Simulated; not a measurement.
# Mo3S6 sheet: levels of theory

The task, for Mo3S6 sheet: compare levels of theory; the runs are relaxing the atoms and single point.

Program: an electronic-structure code. Level of theory: DFT PBE+D3(BJ), scalar-relativistic, plane waves, PAW, and further levels as typed in the inputs. These are calculated values, not measurements.

**1. Starting point**

Symmetry: P-6m2, No. 187, hexagonal system. Conventional cell: a = 3.192 Å, b = 3.192 Å, c = 33.424 Å, α = 90.00°, β = 90.00°, γ = 120.00°. Around S (site symmetry 3m) lie 3 Mo at 2.42 Å. Mo (site symmetry 3m) has 6 S at 2.42 Å as nearest neighbours. Mo (site symmetry -6m2) is surrounded by 6 S at 2.42 Å.

As a file:

```
CELL_PARAMETERS angstrom
3.19160 0.00000 0.00000
-1.59580 2.76401 0.00000
0.00000 0.00000 33.42400
ATOMIC_POSITIONS crystal
S 0.66667 0.33333 0.26927
Mo 0.33333 0.66667 0.31609
S 0.66667 0.33333 0.36291
S 0.33333 0.66667 0.45318
Mo 0.66667 0.33333 0.50000
S 0.33333 0.66667 0.54682
S 0.66667 0.33333 0.63709
Mo 0.33333 0.66667 0.68391
S 0.66667 0.33333 0.73073
```

**2. Relaxing the atoms: Mo3S6 sheet, no spin**

Contents of input.yaml:

```yaml
crystal:
  lattice:
    - [3.1916, 0.0, 0.0]
    - [-1.5958, 2.7640066787, 0.0]
    - [0.0, 0.0, 33.424]
  atoms:
    - { symbol: S, position: [0.6666666667, 0.3333333333, 0.2692675921] }
    - { symbol: Mo, position: [0.3333333333, 0.6666666667, 0.3160902346] }
    - { symbol: S, position: [0.6666666667, 0.3333333333, 0.362912877] }
    - { symbol: S, position: [0.3333333333, 0.6666666667, 0.4531773576] }
    - { symbol: Mo, position: [0.6666666667, 0.3333333333, 0.5] }
    - { symbol: S, position: [0.3333333333, 0.6666666667, 0.5468226424] }
    - { symbol: S, position: [0.6666666667, 0.3333333333, 0.637087123] }
    - { symbol: Mo, position: [0.3333333333, 0.6666666667, 0.6839097654] }
    - { symbol: S, position: [0.6666666667, 0.3333333333, 0.7307324079] }
  periodic: [true, true, false]
scf:
  occupations: { method: gaussian, width: 0.02 }
  n_extra_bands: 6
output:
  forces: true
  stress: false
  write_density: true
  write_potential: true
  elf: true
  volumetric_format: npy
kpoints:
  mp_grid: { grid: [12, 12, 1] }
hamiltonian:
  xc: pbe
  dispersion: d3bj
relax:
  f_tol: 0.004
  max_steps: 100
```

The run is started by

```bash
> dft run input.yaml --threads 4 --pin off --max-ram 12288MiB --backend cpu --events-out ev --progress --plain --runs-dir out
```

Standard output, cut to the lines that bear on the results:

```text
Warning: crystal.periodic: the lattice vector that does not repeat stood 0.000° off the slab's normal, 33.424 Å along it as the deck builds it. The run solves the slab on a vector along the normal, 54.648 Å long, with every atom where it was (on the deck's vector they left 18.00 Å outside [...]
Warning: RAYON_NUM_THREADS=4 ignored (pool sized by the plan → 4); use --threads N
[...]
scf.n_extra_bands = 6 over 39 filled bands (N_el = 78.0): the run solves 45 bands
[...]
Pseudopotentials: kind: paw
Pseudopotential: S, paw, valence charge 6, recommended cutoff 420 eV (normal), S.paw
Pseudopotential: Mo, paw, valence charge 14, recommended cutoff 420 eV (normal), Mo.paw
Functional definition: PBE
[...]
Crystal: 9 atoms, lattice volume = 482.083 Å³
Basis set: ecut = 420 eV, 9543 PW (Γ), exchange–correlation on 48×48×750 points (8 copies of the dense FFT grid, shifted against one another)
Bands: 45, of which v1, the nominal top of the filled ones, is band 39 counted from 1 (38 counted from 0)
Symmetry: 12 space group operations
Space group: P-6m2 (ITA 187), of the structure as read, at distance tolerance 7.8e-5 Å
k-points: 19 of 144 (time reversal used)
[...]
SCF iter   1: F=—  HF=-20291.771069 eV  |F-HF|=—  |Δ(HF+E_count)|=         —  Δρ=3.24e-3  dr2=9.17e-2  ethr=1.77e-3  ⟨swp⟩=11.6  Hψ=5396  notcnv=0
[...]
relax step   1: F+E_penalty+E_count = -20291.78810280 eV  Δ(F+E_penalty+E_count) = +0.000e0 eV  max|allowed force component| = 2.011e-1 eV/Å  Δτ_max = 0.0000 Å  (8 SCF iters, dr2 threshold 4.00e-7 eV, accepted)
[...]
SCF converged after 8 iterations
Free energy (F): -20291.800982 eV
[...]
E sigma→0 (E₀):  -20291.800982 eV
Fermi energy:    -4.803159 eV
[...]
--- Forces (eV/Å), atoms counted from 1 ---
  atom   1  S     -0.00000000    -0.00000000     0.00227562
  atom   2  Mo    -0.00000000     0.00000000     0.00060895
  atom   3  S     -0.00000000     0.00000000    -0.00343570
  atom   4  S      0.00000000    -0.00000000     0.00381283
  atom   5  Mo     0.00000000    -0.00000000     0.00000000
  atom   6  S      0.00000000    -0.00000000    -0.00381283
  atom   7  S      0.00000000     0.00000000     0.00343570
  atom   8  Mo    -0.00000000     0.00000000    -0.00060895
[...]
--- Band table (eV; the first three rows and the last of 19) ---
[...]
--- Relaxed structure (4 steps of the walk, 4 accepted, 0 SCFs on fresh bases) ---
  F+E_penalty+E_count = -20291.80098187 eV   max|allowed force component| = 3.813e-3 eV/Å
  cell:  # Å, volume = 482.0830 Å³
    - [3.1915999999893687, 0.0, 0.0]
    - [-1.5957999999946844, 2.7640066787092072, 0.0]
    - [0.0, 0.0, 54.6480000065984]
  atoms:
    - { symbol: S, position: [0.6666666666666667, 0.33333333333333337, 0.1670811351241964] }
    - { symbol: Mo, position: [0.33333333333333337, 0.6666666666666667, 0.19552615117128025] }
    - { symbol: S, position: [0.6666666666666667, 0.33333333333333337, 0.2239415283147912] }
    - { symbol: S, position: [0.33333333333333337, 0.6666666666666667, 0.27740967780705544] }
    - { symbol: Mo, position: [0.6666666666666667, 0.33333333333333337, 0.30581174055742444] }
    - { symbol: S, position: [0.33333333333333337, 0.6666666666666667, 0.3342138033077935] }
    - { symbol: S, position: [0.6666666666666667, 0.33333333333333337, 0.3876819528000577] }
    - { symbol: Mo, position: [0.33333333333333337, 0.6666666666666667, 0.4160973299435687] }
    - { symbol: S, position: [0.6666666666666667, 0.33333333333333337, 0.4445423459906525] }
```

Wall time 28 s (4 threads of Intel Xeon Platinum 8488C (Sapphire Rapids), shared host); peak memory 1.2 GiB.

Step by step:

```
step  E - E(step 1) (eV/cell)  largest force component (eV/Å)
   1                   0.0000                          0.2011
   2                  -0.0116                          0.0765
   3                  -0.0129                          0.0053
   4                  -0.0129                          0.0038
```

Step 1 is the start.

Density in a lattice plane of the grid's cell (edges 3.19 and 54.65 Å, at 0.333 of the third edge), which holds S and Mo.

Ten even steps from '0' (0.00 e/Å³) to '9' (6.21 e/Å³):
```
000000
000000
000000
000000
000000
000000
000000
000000
000000
000000
000111
000111
000000
000595
000000
010000
000000
000000
000000
000000
```
Columns run along the first of these edges and rows up along the second, over one cell in 6 and 20 even steps from the bottom left corner. Atoms in the plane (fractional): S at (0.67, 0.17), S at (0.67, 0.22), Mo at (0.67, 0.31), S at (0.67, 0.39), S at (0.67, 0.44).

ELF in the same plane.

Ten even steps from '0' (0.00) to '9' (0.95):
```
000000
000000
000000
000000
000000
000000
000000
000000
000000
000000
717848
414878
464000
132767
000252
232232
505999
000000
000000
000000
```
Columns run along the first of these edges and rows up along the second, over one cell in 6 and 20 even steps from the bottom left corner. Atoms in the plane (fractional): S at (0.67, 0.17), S at (0.67, 0.22), Mo at (0.67, 0.31), S at (0.67, 0.39), S at (0.67, 0.44).

Both are smooth fields of the valence electrons: close to the nuclei they are not physical.

Maxima of ELF outside the ion cores: 0.95 beside S, off the lines to its neighbours, 1.0 Å from S; 0.87 on the S–Mo line, 0.8 Å from S; 0.86 in the shell around S, 0.8 Å from S.

**3. Single point: LDA with spin-orbit coupling**

It takes the final geometry of step 2.

Contents of input.yaml:

```yaml
crystal:
  lattice:
    - [3.1916, 0.0, 0.0]
    - [-1.5958, 2.7640066787, 0.0]
    - [0.0, 0.0, 54.6480000066]
  atoms:
    - { symbol: S, position: [0.6666666667, 0.3333333333, 0.1670811351] }
    - { symbol: Mo, position: [0.3333333333, 0.6666666667, 0.1955261512] }
    - { symbol: S, position: [0.6666666667, 0.3333333333, 0.2239415283] }
    - { symbol: S, position: [0.3333333333, 0.6666666667, 0.2774096778] }
    - { symbol: Mo, position: [0.6666666667, 0.3333333333, 0.3058117406] }
    - { symbol: S, position: [0.3333333333, 0.6666666667, 0.3342138033] }
    - { symbol: S, position: [0.6666666667, 0.3333333333, 0.3876819528] }
    - { symbol: Mo, position: [0.3333333333, 0.6666666667, 0.4160973299] }
    - { symbol: S, position: [0.6666666667, 0.3333333333, 0.444542346] }
  periodic: [true, true, false]
scf:
  occupations: { method: gaussian, width: 0.01 }
  n_extra_bands: 8
output:
  eigenvalues: true
  eigenstates:
    kpoints:
      - [0.333333, 0.333333, 0.0]
      - [0.0, 0.0, 0.0]
      - [0.166667, 0.166667, 0.0]
      - [0.175, 0.175, 0.0]
      - [0.183333, 0.183333, 0.0]
    top_band: c8
    e_range: [-2.5, 3]
kpoints:
  mp_grid: { grid: [12, 12, 1] }
hamiltonian:
  xc: lda
  pseudopotentials: { kind: paw_fr }
magnetization:
  noncollinear: true
  spin_orbit: true
```

The run is started by

```bash
> dft run input.yaml --threads 4 --pin off --max-ram 12288MiB --backend cpu --events-out ev --progress --plain --runs-dir out
```

Standard output, cut to the lines that bear on the results:

```text
Warning: RAYON_NUM_THREADS=4 ignored (pool sized by the plan → 4); use --threads N
scf.n_extra_bands = 8 over 78 filled bands (N_el = 78.0): the run solves 86 bands
[...]
Pseudopotentials: kind: paw_fr
Pseudopotential: S, paw_fr, valence charge 6, recommended cutoff 420 eV (normal), S.paw#standard-fr
Pseudopotential: Mo, paw_fr, valence charge 14, recommended cutoff 420 eV (normal), Mo.paw#standard-fr
Functional definition: SPW92
[...]
non-collinear run that drives no moment, with spin-orbit: no starting moment large enough to seed its density (crystal.atoms[].spin), no starting occupations that ask for one, no magnetisation constraint and no magnetic field, so the semilocal B_xc is pinned to zero
Crystal: 9 atoms, lattice volume = 482.083 Å³
Basis set: ecut = 420 eV, 9543 PW (Γ)
Bands: 86, of which v1, the nominal top of the filled ones, is band 78 counted from 1 (77 counted from 0)
[...]
NSCF: frozen V_eff on 5 k-points
SCF converged after 13 iterations
Magnetization: |M| = 0.0000 μB,  M = (+0.0000, +0.0000, +0.0000) μB
Absolute magnetization: 0.0000 μB (∫|m|)
  site 0: m = (+0.0000, +0.0000, +0.0000) μB, |m| = 0.0000 μB  (R = 0.99 Å)
  site 1: m = (+0.0000, +0.0000, +0.0000) μB, |m| = 0.0000 μB  (R = 0.99 Å)
  site 2: m = (+0.0000, +0.0000, +0.0000) μB, |m| = 0.0000 μB  (R = 0.99 Å)
  site 3: m = (+0.0000, +0.0000, +0.0000) μB, |m| = 0.0000 μB  (R = 0.99 Å)
  site 4: m = (+0.0000, +0.0000, +0.0000) μB, |m| = 0.0000 μB  (R = 0.99 Å)
  site 5: m = (+0.0000, +0.0000, +0.0000) μB, |m| = 0.0000 μB  (R = 0.99 Å)
  site 6: m = (+0.0000, +0.0000, +0.0000) μB, |m| = 0.0000 μB  (R = 0.99 Å)
  site 7: m = (+0.0000, +0.0000, +0.0000) μB, |m| = 0.0000 μB  (R = 0.99 Å)
  site 8: m = (+0.0000, +0.0000, +0.0000) μB, |m| = 0.0000 μB  (R = 0.99 Å)
Free energy (F): -19757.800778 eV
[...]
E sigma→0 (E₀):  -19757.800778 eV
Fermi energy:    -5.030276 eV
[...]
--- Band table (eV; the first three rows and the last of 19) ---
[...]
```

It took 93 s on 4 threads of Intel Xeon Platinum 8488C (Sapphire Rapids), shared host; peak memory 3.8 GiB.

**4. Single point: r2SCAN with spin-orbit coupling**

It takes the final geometry of step 2.

Changes to input.yaml since step 3:

```diff
@@ -33,3 +33,3 @@
 hamiltonian:
-  xc: lda
+  xc: r2scan
   pseudopotentials: { kind: paw_fr }
```

The run is started by

```bash
> dft run input.yaml --threads 4 --pin off --max-ram 12288MiB --backend cpu --events-out ev --progress --plain --runs-dir out
```

Standard output, cut to the lines that bear on the results:

```text
Warning: RAYON_NUM_THREADS=4 ignored (pool sized by the plan → 4); use --threads N
scf.n_extra_bands = 8 over 78 filled bands (N_el = 78.0): the run solves 86 bands
[...]
[... 1 set-up line as earlier in the session ...]
Pseudopotential: S, paw_fr, valence charge 6, recommended cutoff 500 eV (meta_gga), S.paw#standard-fr
Pseudopotential: Mo, paw_fr, valence charge 14, recommended cutoff 500 eV (meta_gga), Mo.paw#standard-fr
Functional definition: r2SCAN
[...]
non-collinear run that drives no moment, with spin-orbit: no starting moment large enough to seed its density (crystal.atoms[].spin), no starting occupations that ask for one, no magnetisation constraint and no magnetic field, so the semilocal B_xc is pinned to zero
Crystal: 9 atoms, lattice volume = 482.083 Å³
Basis set: ecut = 500 eV, 12205 PW (Γ), exchange–correlation on 96×96×1600 points (64 copies of the dense FFT grid, shifted against one another)
[...]
Magnetization: |M| = 0.0000 μB,  M = (+0.0000, +0.0000, +0.0000) μB
Absolute magnetization: 0.0000 μB (∫|m|)
  site 0: m = (+0.0000, +0.0000, +0.0000) μB, |m| = 0.0000 μB  (R = 0.99 Å)
  site 1: m = (+0.0000, +0.0000, +0.0000) μB, |m| = 0.0000 μB  (R = 0.99 Å)
  site 2: m = (+0.0000, +0.0000, +0.0000) μB, |m| = 0.0000 μB  (R = 0.99 Å)
  site 3: m = (+0.0000, +0.0000, +0.0000) μB, |m| = 0.0000 μB  (R = 0.99 Å)
  site 4: m = (+0.0000, +0.0000, +0.0000) μB, |m| = 0.0000 μB  (R = 0.99 Å)
  site 5: m = (+0.0000, +0.0000, +0.0000) μB, |m| = 0.0000 μB  (R = 0.99 Å)
  site 6: m = (+0.0000, +0.0000, +0.0000) μB, |m| = 0.0000 μB  (R = 0.99 Å)
  site 7: m = (+0.0000, +0.0000, +0.0000) μB, |m| = 0.0000 μB  (R = 0.99 Å)
  site 8: m = (+0.0000, +0.0000, +0.0000) μB, |m| = 0.0000 μB  (R = 0.99 Å)
Free energy (F): -20327.397473 eV
[...]
E sigma→0 (E₀):  -20327.397473 eV
Fermi energy:    -4.948808 eV
[...]
--- Band table (eV; the first three rows and the last of 19) ---
[...]
  the weakly bound empty levels are not read free of the cell's end (spinor_tau)
```

It took 2.8 min on 4 threads of Intel Xeon Platinum 8488C (Sapphire Rapids), shared host; peak memory 5.5 GiB.

**5. The runs side by side**

| step | level | energy (eV) | gap on the mesh (eV) | time |
| --- | --- | --- | --- | --- |
| 2 | PBE+D3(BJ) | -20291.801 | 0.89 | 28 s |
| 3 | LDA with spin-orbit coupling | -19757.801 | 0.85 | 93 s |
| 4 | r2SCAN with spin-orbit coupling | -20327.397 | 0.95 | 2.8 min |

Totals of different systems or levels have different zeros; only balanced differences at one level mean anything.

The gap on the mesh runs from 0.85 eV with LDA with spin-orbit coupling to 0.95 eV with r2SCAN with spin-orbit coupling.

The gaps are Kohn-Sham values of a semilocal functional, not quasiparticle or optical gaps. Such gaps usually fall short of the measured ones.
